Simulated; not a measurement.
# Cs3N: from a guess to a relaxed structure, part 2 of 4

The task: take a trial cell of Cs3N to zero force and stress.

DFT PBE, scalar-relativistic, plane waves, PAW. Earlier steps stand in the parts before.

## Step 4: Full relaxation

Input file input.yaml:

```yaml
crystal:
  lattice:
    - [5.78955944, 0.0, 0.0]
    - [0.0, 5.78955944, 0.0]
    - [0.0, 0.0, 5.46184885]
  atoms:
    - { symbol: Cs, position: [0.0, 0.5, 0.5] }
    - { symbol: Cs, position: [0.5, 0.0, 0.5] }
    - { symbol: Cs, position: [0.5, 0.5, 0.0] }
    - { symbol: "N", position: [0.0, 0.0, 0.0], spin: 1.09 }
basis:
  ecutwfc: 420
kpoints:
  mp_grid: { grid: [8, 8, 8] }
hamiltonian:
  xc: pbe
scf:
  occupations: { method: gaussian, width: 0.1 }
output:
  forces: true
  stress: true
  eigenvalues: true
  populations: true
  write_density: true
  write_potential: true
  elf: true
  volumetric_format: npy
magnetization:
  spin_polarized: true
relax:
  adjacent_minimum: "off"
  f_tol: 0.01
  max_steps: 80
  cell: { stress_tol: 0.05 }
```

Run with:

```sh
$ dft run input.yaml --threads 1 --pin off --max-ram 2048MiB --backend cpu --events-out ev --progress --plain --runs-dir out
```

The log of the run:

```text
Warning: RAYON_NUM_THREADS=1 ignored (pool sized by the plan → 1); use --threads N
Engine: dft, aarch64-unknown-linux-gnu
Pseudopotentials: kind: paw
Pseudopotential: Cs, paw, valence charge 9, recommended cutoff 420 eV (normal), Cs.paw
Pseudopotential: N, paw, valence charge 5, recommended cutoff 420 eV (normal), N.paw
Functional definition: PBE
  parameter kappa = 0.804
  parameter beta = 0.06672455060314922
  exchange = pbe_x(kappa = kappa, mu = beta*pi^2/3)
  correlation = pbe_c(beta = beta)
Crystal: 4 atoms, lattice volume = 183.076 Å³
Basis set: ecut = 420 eV, 3631 PW (Γ), exchange–correlation on 80×80×80 points (8 copies of the dense FFT grid, shifted against one another)
Bands: 21, of which v1, the nominal top of the filled ones, is band 16 counted from 1 (15 counted from 0)
Symmetry: 16 space group operations
Space group: P4/mmm (ITA 123), of the structure as read, at distance tolerance 5.7e-5 Å
Magnetic group: BNS 123.339 (UNI 999), of the structure as read, at distance tolerance 5.7e-5 Å
k-points: 75 of 512
Non-local potential: Cs, projectors of the file, l = 0: 3, l = 1: 2, l = 2: 2, l = 3: 2
Non-local potential: N, projectors of the file, l = 0: 2, l = 1: 2, l = 2: 1
PAW form: soft (Blöchl's): semilocal exchange-correlation on the pseudo side does not see the compensation charge
PAW one-centre angular grid: Cs, 194 points (default); XC on 64 Gauss nodes
PAW one-centre angular grid: N, 110 points (default); XC on 64 Gauss nodes
Initial density: superposition of atomic densities (chi_scale 0.1, normalization cell, long waves kept (reshape's long-wave potential 0.02 eV rms))
Starting moments: Σ|m| = 1.09 μB on 1 of 4 sites
Initial wavefunctions: pseudopotential atomic-orbital guess
Functional: x = pbe(κ = 0.804, μ = 0.2195149727645171), c = pbe(β = 0.06672455060314922)
SCF iter   1: F=—  HF=-17395.697770 eV  |F-HF|=—  |Δ(HF+E_count)|=         —  Δρ=5.22e-2 (↑5.22e-2 ↓4.41e-2)  dr2=3.77e1  dr2_m=4.06e-2  M=1.615 μB ∫|m|=1.617 μB  β_m=1.00  ethr=3.10e-3  ⟨swp⟩=8.2  Hψ=17832  notcnv=0
preconditioner: auto → Kerker (q_TF=auto, 2.040 Å⁻¹)  [metal: Δε(μ)=0.009 eV  Ē_g=9.690 eV  σ=0.100 eV  W_gap=0.05  n_scr=26 (ndim 8)  ℏωp=14.0 eV  f_vac=0.000  D(μ)=5.79/eV (n_scr^D=32)]
spin=Collinear: Kerker preconditioning applied to the charge; magnetization (m = ρ↑ − ρ↓) channel mixes plain (no charge-response kernel on spin).
SCF iter   2: F=—  HF=-17392.502882 eV  |F-HF|=—  |Δ(HF+E_count)|=    3.19e0  Δρ=2.05e-2 (↑1.30e-2 ↓2.05e-2)  dr2=3.90e0  dr2_m=5.34e-2  M=0.477 μB ∫|m|=0.787 μB  β_m=0.30  ethr=3.10e-3  ⟨swp⟩=3.4  Hψ=8252  notcnv=0  defer=16
SCF iter   3: F=—  HF=-17392.282334 eV  |F-HF|=—  |Δ(HF+E_count)|=   2.21e-1  Δρ=7.98e-3 (↑3.51e-3 ↓7.98e-3)  dr2=3.18e-1  dr2_m=2.96e-2  M=0.950 μB ∫|m|=1.195 μB  β_m=1.00  ethr=3.10e-3  ⟨swp⟩=2.2  Hψ=5496  notcnv=0  defer=45
SCF iter   4: F=—  HF=-17392.403420 eV  |F-HF|=—  |Δ(HF+E_count)|=   1.21e-1  Δρ=1.04e-2 (↑5.82e-3 ↓1.04e-2)  dr2=9.94e-1  dr2_m=1.53e-2  M=0.605 μB ∫|m|=1.045 μB  β_m=0.30  ethr=9.95e-4  ⟨swp⟩=2.3  Hψ=5402  notcnv=0  defer=47
SCF iter   5: F=—  HF=-17392.343735 eV  |F-HF|=—  |Δ(HF+E_count)|=   5.97e-2  Δρ=4.69e-3 (↑2.50e-3 ↓4.69e-3)  dr2=1.25e-1  dr2_m=6.42e-3  M=0.852 μB ∫|m|=1.233 μB  β_m=1.00  ethr=9.95e-4  ⟨swp⟩=2.2  Hψ=5542  notcnv=0  defer=50
SCF iter   6: F=—  HF=-17392.344616 eV  |F-HF|=—  |Δ(HF+E_count)|=   8.81e-4  Δρ=2.42e-3 (↑1.04e-3 ↓2.42e-3)  dr2=1.89e-2  dr2_m=3.17e-3  M=0.818 μB ∫|m|=1.251 μB  β_m=0.30  ethr=3.90e-4  ⟨swp⟩=1.6  Hψ=3682  notcnv=0  defer=47
SCF iter   7: F=—  HF=-17392.349273 eV  |F-HF|=—  |Δ(HF+E_count)|=   4.66e-3  Δρ=1.88e-3 (↑1.01e-3 ↓1.88e-3)  dr2=1.53e-2  dr2_m=2.50e-3  M=0.828 μB ∫|m|=1.259 μB  β_m=1.00  ethr=5.89e-5  ⟨swp⟩=1.6  Hψ=3277  notcnv=0  defer=44
SCF iter   8: F=—  HF=-17392.352561 eV  |F-HF|=—  |Δ(HF+E_count)|=   3.29e-3  Δρ=1.55e-3 (↑5.63e-4 ↓1.55e-3)  dr2=4.28e-3  dr2_m=1.41e-3  M=0.812 μB ∫|m|=1.250 μB  β_m=0.30  ethr=4.79e-5  ⟨swp⟩=2.0  Hψ=4580  notcnv=0  defer=40
SCF iter   9: F=—  HF=-17392.353665 eV  |F-HF|=—  |Δ(HF+E_count)|=   1.10e-3  Δρ=8.65e-4 (↑8.65e-4 ↓5.44e-4)  dr2=9.11e-4  dr2_m=7.76e-4  M=0.816 μB ∫|m|=1.251 μB  β_m=1.00  ethr=1.34e-5  ⟨swp⟩=2.0  Hψ=4637  notcnv=0  defer=41
SCF iter  10: F=—  HF=-17392.355488 eV  |F-HF|=—  |Δ(HF+E_count)|=   1.82e-3  Δρ=8.00e-4 (↑3.67e-4 ↓8.00e-4)  dr2=5.56e-4  dr2_m=5.41e-4  M=0.816 μB ∫|m|=1.244 μB  β_m=0.30  ethr=2.85e-6  ⟨swp⟩=2.1  Hψ=5013  notcnv=0  defer=41
SCF iter  11: F=—  HF=-17392.356258 eV  |F-HF|=—  |Δ(HF+E_count)|=   7.70e-4  Δρ=5.26e-4 (↑5.26e-4 ↓4.73e-4)  dr2=1.20e-4  dr2_m=3.92e-4  M=0.818 μB ∫|m|=1.243 μB  β_m=0.30  ethr=1.74e-6  ⟨swp⟩=2.0  Hψ=4420  notcnv=0  defer=41
Mixer restart at iter 11: flushing history
spin-set hold released at iteration 11 (site moments contracting): the magnetisation degrees of freedom join the quasi-Newton model from the next iteration; the mixer history was flushed
SCF iter  12: F=—  HF=-17392.356805 eV  |F-HF|=—  |Δ(HF+E_count)|=   5.47e-4  Δρ=5.47e-4 (↑4.07e-4 ↓5.47e-4)  dr2=1.18e-4  dr2_m=3.67e-4  M=0.820 μB ∫|m|=1.242 μB  β_m=0.65  ethr=3.74e-7  ⟨swp⟩=2.0  Hψ=4820  notcnv=0  defer=41
SCF iter  13: F=—  HF=-17392.357654 eV  |F-HF|=—  |Δ(HF+E_count)|=   8.49e-4  Δρ=5.48e-4 (↑2.63e-4 ↓5.48e-4)  dr2=2.67e-4  dr2_m=2.53e-4  M=0.828 μB ∫|m|=1.241 μB  β_m=0.82  ethr=3.69e-7  ⟨swp⟩=2.2  Hψ=5017  notcnv=0  defer=41
SCF iter  14: F=—  HF=-17392.358138 eV  |F-HF|=—  |Δ(HF+E_count)|=   4.83e-4  Δρ=5.05e-4 (↑1.43e-4 ↓5.05e-4)  dr2=3.44e-4  dr2_m=1.66e-4  M=0.832 μB ∫|m|=1.237 μB  β_m=0.49  ethr=3.69e-7  ⟨swp⟩=2.4  Hψ=5134  notcnv=0  defer=41
SCF iter  15: F=—  HF=-17392.358371 eV  |F-HF|=—  |Δ(HF+E_count)|=   2.34e-4  Δρ=2.48e-4 (↑1.60e-4 ↓2.48e-4)  dr2=1.10e-4  dr2_m=6.40e-5  M=0.842 μB ∫|m|=1.236 μB  β_m=0.96  ethr=3.69e-7  ⟨swp⟩=2.3  Hψ=5208  notcnv=0  defer=41
SCF iter  16: F=—  HF=-17392.358663 eV  |F-HF|=—  |Δ(HF+E_count)|=   2.91e-4  Δρ=8.65e-5 (↑4.29e-5 ↓8.65e-5)  dr2=3.87e-5  dr2_m=3.52e-6  M=0.864 μB ∫|m|=1.234 μB  β_m=0.98  ethr=3.43e-7  ⟨swp⟩=3.0  Hψ=5624  notcnv=0  defer=41
SCF iter  17: F=—  HF=-17392.358707 eV  |F-HF|=—  |Δ(HF+E_count)|=   4.47e-5  Δρ=3.96e-5 (↑3.96e-5 ↓3.75e-5)  dr2=1.95e-6  dr2_m=2.36e-6  M=0.874 μB ∫|m|=1.240 μB  β_m=0.99  ethr=1.21e-7  ⟨swp⟩=2.0  Hψ=5148  notcnv=0  defer=43
SCF iter  18: F=—  HF=-17392.358795 eV  |F-HF|=—  |Δ(HF+E_count)|=   8.80e-5  Δρ=4.45e-5 (↑4.17e-5 ↓4.45e-5)  dr2=4.88e-6  dr2_m=2.75e-6  M=0.891 μB ∫|m|=1.250 μB  β_m=0.99  ethr=6.10e-9  ⟨swp⟩=3.4  Hψ=6834  notcnv=0  defer=43
SCF iter  19: F=—  HF=-17392.358897 eV  |F-HF|=—  |Δ(HF+E_count)|=   1.01e-4  Δρ=4.55e-5 (↑4.26e-5 ↓4.55e-5)  dr2=1.33e-5  dr2_m=2.19e-6  M=0.911 μB ∫|m|=1.265 μB  β_m=0.15  ethr=6.10e-9  ⟨swp⟩=3.4  Hψ=7320  notcnv=0  defer=43
SCF iter  20: F=—  HF=-17392.358971 eV  |F-HF|=—  |Δ(HF+E_count)|=   7.46e-5  Δρ=3.22e-5 (↑3.22e-5 ↓2.69e-5)  dr2=8.64e-7  dr2_m=1.39e-6  M=0.926 μB ∫|m|=1.277 μB  β_m=0.73  ethr=6.10e-9  ⟨swp⟩=3.3  Hψ=6658  notcnv=0  defer=43
SCF iter  21: F=—  HF=-17392.359090 eV  |F-HF|=—  |Δ(HF+E_count)|=   1.18e-4  Δρ=3.00e-5 (↑2.18e-5 ↓3.00e-5)  dr2=1.50e-6  dr2_m=1.03e-6  M=0.956 μB ∫|m|=1.301 μB  β_m=0.87  ethr=2.70e-9  ⟨swp⟩=3.7  Hψ=7661  notcnv=0  defer=43
SCF iter  22: F=—  HF=-17392.359149 eV  |F-HF|=—  |Δ(HF+E_count)|=   5.90e-5  Δρ=3.64e-5 (↑1.51e-5 ↓3.64e-5)  dr2=5.94e-6  dr2_m=8.64e-7  M=0.974 μB ∫|m|=1.315 μB  β_m=0.79  ethr=2.70e-9  ⟨swp⟩=3.4  Hψ=7371  notcnv=0  defer=44  recentre
SCF iter  23: F=—  HF=-17392.359204 eV  |F-HF|=—  |Δ(HF+E_count)|=   5.55e-5  Δρ=2.65e-5 (↑1.49e-5 ↓2.65e-5)  dr2=2.27e-6  dr2_m=5.96e-7  M=0.994 μB ∫|m|=1.331 μB  β_m=0.52  ethr=2.70e-9  ⟨swp⟩=3.5  Hψ=7337  notcnv=0  defer=44
SCF iter  24: F=—  HF=-17392.359294 eV  |F-HF|=—  |Δ(HF+E_count)|=   8.95e-5  Δρ=1.75e-5 (↑6.69e-6 ↓1.75e-5)  dr2=1.83e-6  dr2_m=1.90e-7  M=1.036 μB ∫|m|=1.367 μB  β_m=0.92  ethr=2.70e-9  ⟨swp⟩=4.1  Hψ=7850  notcnv=0  defer=44
SCF iter  25: F=—  HF=-17392.359319 eV  |F-HF|=—  |Δ(HF+E_count)|=   2.54e-5  Δρ=6.86e-5 (↑2.39e-5 ↓6.86e-5)  dr2=4.39e-5  dr2_m=1.82e-6  M=1.071 μB ∫|m|=1.398 μB  β_m=0.93  ethr=2.70e-9  ⟨swp⟩=3.9  Hψ=7862  notcnv=0  defer=44  recentre
SCF iter  26: F=-17392.359261 eV  HF=-17392.359264 eV  |F-HF|=3.37e-6  |Δ(HF+E_count)|=   5.49e-5  Δρ=3.04e-5 (↑2.14e-5 ↓3.04e-5)  dr2=7.07e-6  dr2_m=7.53e-7  M=1.020 μB ∫|m|=1.353 μB  β_m=0.45  ethr=2.70e-9  ⟨swp⟩=4.4  Hψ=8611  notcnv=0  defer=44
SCF iter  27: F=-17392.359305 eV  HF=-17392.359304 eV  |F-HF|=6.61e-7  |Δ(HF+E_count)|=   3.98e-5  Δρ=7.86e-6 (↑7.39e-6 ↓7.86e-6)  dr2=2.86e-8  dr2_m=8.95e-8  M=1.044 μB ∫|m|=1.374 μB  β_m=0.95  ethr=3.13e-10  ⟨swp⟩=11.6  Hψ=29486  notcnv=0
SCF iter  28: F=-17392.359304 eV  HF=-17392.359310 eV  |F-HF|=5.39e-6  |Δ(HF+E_count)|=   5.90e-6  Δρ=2.76e-5 (↑1.55e-5 ↓2.76e-5)  dr2=7.61e-6  dr2_m=3.83e-7  M=1.079 μB ∫|m|=1.405 μB  β_m=0.78  ethr=8.93e-11  ⟨swp⟩=15.5  Hψ=30873  notcnv=0  recentre
SCF iter  29: F=-17392.359311 eV  HF=-17392.359310 eV  |F-HF|=2.96e-7  |Δ(HF+E_count)|=   6.53e-7  Δρ=6.59e-6 (↑6.59e-6 ↓6.11e-6)  dr2=1.05e-7  dr2_m=5.91e-8  M=1.050 μB ∫|m|=1.379 μB  β_m=0.71  ethr=8.93e-11  ⟨swp⟩=5.2  Hψ=10229  notcnv=0
SCF iter  30: F=-17392.359317 eV  HF=-17392.359318 eV  |F-HF|=4.18e-7  |Δ(HF+E_count)|=   7.44e-6  Δρ=7.95e-6 (↑2.47e-6 ↓7.95e-6)  dr2=5.61e-7  dr2_m=2.60e-8  M=1.065 μB ∫|m|=1.393 μB  β_m=0.77  ethr=8.93e-11  ⟨swp⟩=12.9  Hψ=27227  notcnv=0
iter 31 did not close the SCF: its close was put off until two iterations running show no level that it waits for move by more than its bar (scf_convergence_deferred on its scf_iter line)
SCF iter  31: F=-17392.359318 eV  HF=-17392.359318 eV  |F-HF|=9.70e-9  |Δ(HF+E_count)|=   5.77e-8  Δρ=1.36e-6 (↑3.48e-7 ↓1.36e-6)  dr2=1.55e-8  dr2_m=7.41e-10  M=1.065 μB ∫|m|=1.392 μB  β_m=0.88  ethr=8.93e-11  ⟨swp⟩=6.0  Hψ=19186  notcnv=0
SCF iter  32: F=-17392.359318 eV  HF=-17392.359318 eV  |F-HF|=3.46e-10  |Δ(HF+E_count)|=   9.37e-9  Δρ=2.72e-7 (↑1.36e-7 ↓2.72e-7)  dr2=6.95e-10  dr2_m=1.65e-11  M=1.065 μB ∫|m|=1.393 μB  ethr=4.84e-11  ⟨swp⟩=5.5  Hψ=18813  notcnv=0
at 1 of the mixer's solves, the last at iteration 25, it left a direction of its history that read negative out of its fit and stepped the other way along it
SCF 1 converged in 32 iterations: F = -17392.359318 eV  dr2 = 6.95e-10
relax step   1: F+E_penalty+E_count = -17392.35931783 eV  Δ(F+E_penalty+E_count) = +0.000e0 eV  max|allowed force component| = 5.506e-29 eV/Å  Δτ_max = 0.0000 Å  P = -0.485 GPa  Ω = 183.076 Å³  (32 SCF iters, dr2 threshold 1.00e-7 eV, accepted)
[... 29 lines left out ...]
relax step   2: F+E_penalty+E_count = -17392.37140286 eV  Δ(F+E_penalty+E_count) = -1.209e-2 eV  max|allowed force component| = 2.041e-29 eV/Å  Δτ_max = 0.0000 Å  P = -0.464 GPa  Ω = 179.527 Å³  energy of the carried Pulay correction = +1.092e-3 eV  (18 SCF iters, dr2 threshold 4.00e-7 eV, accepted)
[... 20 lines left out ...]
relax step   3: F+E_penalty+E_count = -17392.40837659 eV  Δ(F+E_penalty+E_count) = -3.697e-2 eV  max|allowed force component| = 2.810e-30 eV/Å  Δτ_max = 0.0000 Å  P = -0.045 GPa  Ω = 161.425 Å³  energy of the carried Pulay correction = +7.010e-3 eV  (13 SCF iters, dr2 threshold 4.00e-7 eV, accepted)
[... 17 lines left out ...]
relax step   4: F+E_penalty+E_count = -17392.41099261 eV  Δ(F+E_penalty+E_count) = -2.616e-3 eV  max|allowed force component| = 4.068e-30 eV/Å  Δτ_max = 0.0000 Å  P = -0.034 GPa  Ω = 160.537 Å³  energy of the carried Pulay correction = +7.382e-3 eV  (10 SCF iters, dr2 threshold 9.72e-8 eV, accepted)
[... 20 lines left out ...]
relax step   5: F+E_penalty+E_count = -17392.41417835 eV  Δ(F+E_penalty+E_count) = -3.186e-3 eV  max|allowed force component| = 3.081e-30 eV/Å  Δτ_max = 0.0000 Å  P = +0.011 GPa  Ω = 158.091 Å³  energy of the carried Pulay correction = +8.384e-3 eV  (12 SCF iters, dr2 threshold 4.38e-8 eV, accepted)
[... 17 lines left out ...]
relax step   6: F+E_penalty+E_count = -17392.40991243 eV  Δ(F+E_penalty+E_count) = +4.266e-3 eV  max|allowed force component| = 2.293e-30 eV/Å  Δτ_max = 0.0000 Å  P = -0.036 GPa  Ω = 158.091 Å³  stress off target by 4.96e-2 GPa  SCF on the basis re-selected at this cell (its energy is not comparable with the rows above)  (10 SCF iters)
basis re-selected at this cell: Δ(F+E_penalty+E_count) = +4.266e-3 eV, ΔP = -0.046 GPa vs the last step (what re-selecting the basis moved, of the pressure what is left beyond the Pulay correction that the steps carried, after the strain that the cell walked since its last selection, with what the two solves' SCF thresholds leave and, on support functions, any second-order correction that the steps lacked; it is no measure of the basis error at this ecutwfc). The dense FFT grid was sized anew with the basis: this SCF ran on 40×40×36 points, the steps before it on 40×40×40, so part of this shift can come from that change (see relax.cell in the input reference). This SCF's stress stands 4.96e-2 GPa from its target on what of the cell is left free (relax.cell.stress_tol is 5.00e-2 GPa) and its largest allowed force component is 2.29e-30 eV/Å (relax.f_tol is 1.00e-2 eV/Å): within both
SCF converged after 10 iterations
Magnetization: 0.6568 μB (16.3284 up, 15.6716 down)
Absolute magnetization: 0.9617 μB (∫|ρ↑−ρ↓|, with the PAW one-centre terms)
Spin contamination: 0.0630 ħ² per cell (⟨S²⟩ above its minimum at these occupations)
Per-site moments (μB) at R_I (Å): [(-0.017173232226490767, 1.5643208111333928), (-0.017173232226490576, 1.5643208111333928), (-0.024788533231672055, 1.5643208111333928), (0.7924538419154484, 1.5643208111333928)]
Free energy (F): -17392.409912 eV
Harris-Foulkes:  -17392.409912 eV  (|F-HF|=0.00e0)
Internal energy: -17392.392150 eV  (E = F + TS)
E sigma→0 (E₀):  -17392.401031 eV
Entropy (-TS):   -0.017762 eV (-4.441 meV/atom)
Fermi energy:    6.924387 eV
--- Per-component energies (eV) ---
  E_band       = -136.344300
  E_kinetic    = 549.938173
  E_local      = -856.343800  (includes V_loc(G=0)·N_el)
  E_nonlocal   = 137.162752
  E_hartree    = 283.172327
  E_xc         = -581.563587
  E_vxc        = -453.893346  (∫ρ·V_xc dr)
  E_paw        = -15325.980820  (= ΣΔE_a)
  E_vpaw       = -79.552814  (= ΣTr[D̂ρ^β])
  E_aug_tail   = 0.000077  (compensation charges beyond the density's cutoff)
  E_ewald      = -1598.777273
  E_smearing   = -0.017762  (= −TS)
  E_closure    = -0.000000  (closes the sum)
  Σ components = -17392.409912   (vs F -17392.409912, Δ=0.00e0)
--- Forces (eV/Å), atoms counted from 1 ---
  atom   1  Cs     0.00000000    -0.00000000     0.00000000
  atom   2  Cs    -0.00000000    -0.00000000     0.00000000
  atom   3  Cs    -0.00000000    -0.00000000     0.00000000
  atom   4  N     -0.00000000    -0.00000000     0.00000000
  max |Σ_I F_I| component: 6.61e-30 eV/Å
--- Stress (GPa, compression-positive) ---
       -0.049565      -0.000000       0.000000
       -0.000000      -0.049565       0.000000
        0.000000       0.000000      -0.007993
  P = ⅓ Tr σ = -0.0357 GPa (-0.357 kbar)
--- Band table (eV; the first three rows and the last of 150) ---
  k-point 0 ↑: bands = ["-17.0444", "-16.5848", "-16.5835", "-4.6919", "-4.5392", "-4.5392", "-4.4890", "-3.3044", "-3.3044", "-3.2891", "-2.8606", "-2.8606", "-2.8477", "5.4543", "5.9425", "6.4914", "6.4914", "7.3869", "7.8933", "7.9689", "8.0050"]
  k-point 1 ↑: bands = ["-17.0275", "-16.6015", "-16.5842", "-4.7329", "-4.5015", "-4.5015", "-4.4117", "-3.3233", "-3.3233", "-3.3056", "-2.9265", "-2.8979", "-2.8979", "5.6371", "5.7933", "6.4366", "6.4366", "7.6303", "7.9432", "8.1505", "8.2008"]
  k-point 2 ↑: bands = ["-16.9795", "-16.6522", "-16.5829", "-4.7841", "-4.3963", "-4.3963", "-4.2564", "-3.3942", "-3.3942", "-3.3451", "-3.1290", "-2.9757", "-2.9757", "5.5007", "6.1631", "6.3259", "6.3259", "8.0789", "8.2100", "8.6625", "8.6661"]
  k-point 74 ↓: bands = ["-16.8006", "-16.7124", "-16.7124", "-5.3064", "-4.3552", "-4.3552", "-4.1634", "-3.6075", "-3.0968", "-2.9474", "-2.8003", "-2.7283", "-2.7283", "6.9837", "6.9837", "7.2932", "7.4728", "7.4728", "7.7541", "8.2478", "9.8711"]
--- Relaxed structure (5 steps of the walk, 5 accepted, 1 SCFs on fresh bases) ---
  F+E_penalty+E_count = -17392.40991243 eV   max|allowed force component| = 2.293e-30 eV/Å   (the final SCF, on the basis selected at the relaxed cell)
  cell:  # Å, volume = 158.0914 Å³
    - [5.504174899624694, 2.454628534788339e-33, -4.8847107842287945e-33]
    - [4.0255907970528755e-33, 5.504174899624694, 5.400182776534346e-34]
    - [-4.793472987059531e-33, 5.0945123533966035e-34, 5.218237220350566]
  atoms:
    - { symbol: Cs, position: [-1.1068188422989321e-34, 0.5, 0.49999999999999994] }
    - { symbol: Cs, position: [0.5, 3.755802434304872e-36, 0.49999999999999994] }
    - { symbol: Cs, position: [0.5, 0.5, 1.1431498535134575e-36] }
    - { symbol: N, position: [1.1043497229332702e-34, -7.172660100490324e-36, -1.0900176311049425e-36] }
--- Löwdin populations: 4 sites ---
  site symbol       q [e]    m [muB]
     0     Cs      8.2872    -0.0402
     1     Cs      8.2872    -0.0402
     2     Cs      8.2973    -0.0282
     3      N      6.1577     0.8501
  spilling = 0.030334 (of n_electrons = 32.000000)
```

Run time: 6.8 min. Hardware: 1 thread of Arm Neoverse V2, shared host; peak memory 0.73 GiB.

The steps of the relaxation:

```
step  energy from step 1 (eV/cell)  largest force component (eV/Å)  pressure (GPa)  volume (Å³)
   1                        0.0000                          0.0000           -0.48       183.08
   2                       -0.0121                          0.0000           -0.46       179.53
   3                       -0.0491                          0.0000           -0.04       161.42
   4                       -0.0517                          0.0000           -0.03       160.54
   5                       -0.0549                          0.0000            0.01       158.09
   6                       -0.0506                          0.0000           -0.04       158.09
```

Step 1 is the start. Step 6 repeats the geometry before it on a plane-wave basis chosen anew for that cell, so its energy need not be comparable with the rows above.

|  | before | after | change |
| --- | --- | --- | --- |
| a (Å) | 5.790 | 5.504 | -4.9 % |
| b (Å) | 5.790 | 5.504 | -4.9 % |
| c (Å) | 5.462 | 5.218 | -4.5 % |
| volume (Å³/atom) | 45.77 | 39.52 | -13.6 % |
| shortest distance (Å) | 3.980 | 3.792 | -4.7 % |
| space group (0.01 Å) | P4/mmm | P4/mmm | same |

The run keeps the 16 symmetry operations of the start, so it could not have lowered the symmetry.

Per atom:

| atom | moment in the atom's sphere (μB) | Löwdin electrons |
| --- | --- | --- |
| Cs1 | -0.02 | 8.29 |
| Cs2 | -0.02 | 8.29 |
| Cs3 | -0.02 | 8.30 |
| N4 | 0.79 | 6.16 |

The Löwdin counts miss 0.97 of the 32 electrons, which the atomic orbitals do not span, so they are no charges.

Density in a lattice plane of the grid's cell (edges 5.50 and 5.22 Å, at 0.000 of the third edge), which holds Cs and N.

Ten even steps from '0' (-0.01 e/Å³) to '9' (3.47 e/Å³):
```
875210000000000000001257
432100000000000000000123
110000000000000000000001
000000000000000000000000
000000000001110000000000
000000000122222100000000
000000001233233210000000
000000012321112321000000
000000012320002321000000
000000012321112321000000
000000001233233210000000
000000000122222100000000
000000000001110000000000
000000000000000000000000
110000000000000000000001
432100000000000000000123
875210000000000000001257
997310000000000000001379
```
Columns run along the first of these edges and rows up along the second, over one cell in 24 and 18 even steps from the bottom left corner. Atoms in the plane (fractional): Cs at (0.50, 0.50), N at (0.00, 1.00).

ELF in the same plane.

Ten even steps from '0' (0.02) to '9' (0.89):
```
468987542100000124578986
889876421000000012467898
887653100001110000135678
555421001245554210012455
332110014689998641001123
111000158999999985100011
000001489997679998410000
000002699961016999620000
000003799840004899730000
000002699961016999620000
000001489997679998410000
111000158999999985100011
332110014689998641001123
555421001245554210012455
887653100001110000135678
889876421000000012467898
468987542100000124578986
038997643100000134679983
```
Columns run along the first of these edges and rows up along the second, over one cell in 24 and 18 even steps from the bottom left corner. Atoms in the plane (fractional): Cs at (0.50, 0.50), N at (0.00, 1.00).

Both are smooth fields of the valence electrons: close to the nuclei they are not physical.

Spin density (up less down) in a lattice plane of the grid's cell (edges 5.50 and 5.22 Å, at 0.000 of the third edge), which holds Cs and N.

Ten even steps from ' ' (0.00 e/Å³) to '@' (0.90 e/Å³):
```
@@**::..                                  ..::**
++--::                                      ::--
....                                          ..
                                                
                                                
                                                
                                                
                                                
                                                
                                                
                                                
                                                
                                                
                                                
....                                          ..
++--::                                      ::--
@@**::..                                  ..::**
++--::                                      ::--
```
Columns run along the first of these edges and rows up along the second, over one cell in 24 and 18 even steps from the bottom left corner. Atoms in the plane (fractional): Cs at (0.50, 0.50), N at (0.00, 1.00).

Maxima of ELF outside the ion cores: 0.86 beside N, off the lines to its neighbours, 0.7 Å from N; 0.59 between the atoms, 2.5 Å from Cs.

(Continued in part 3 of 4.)
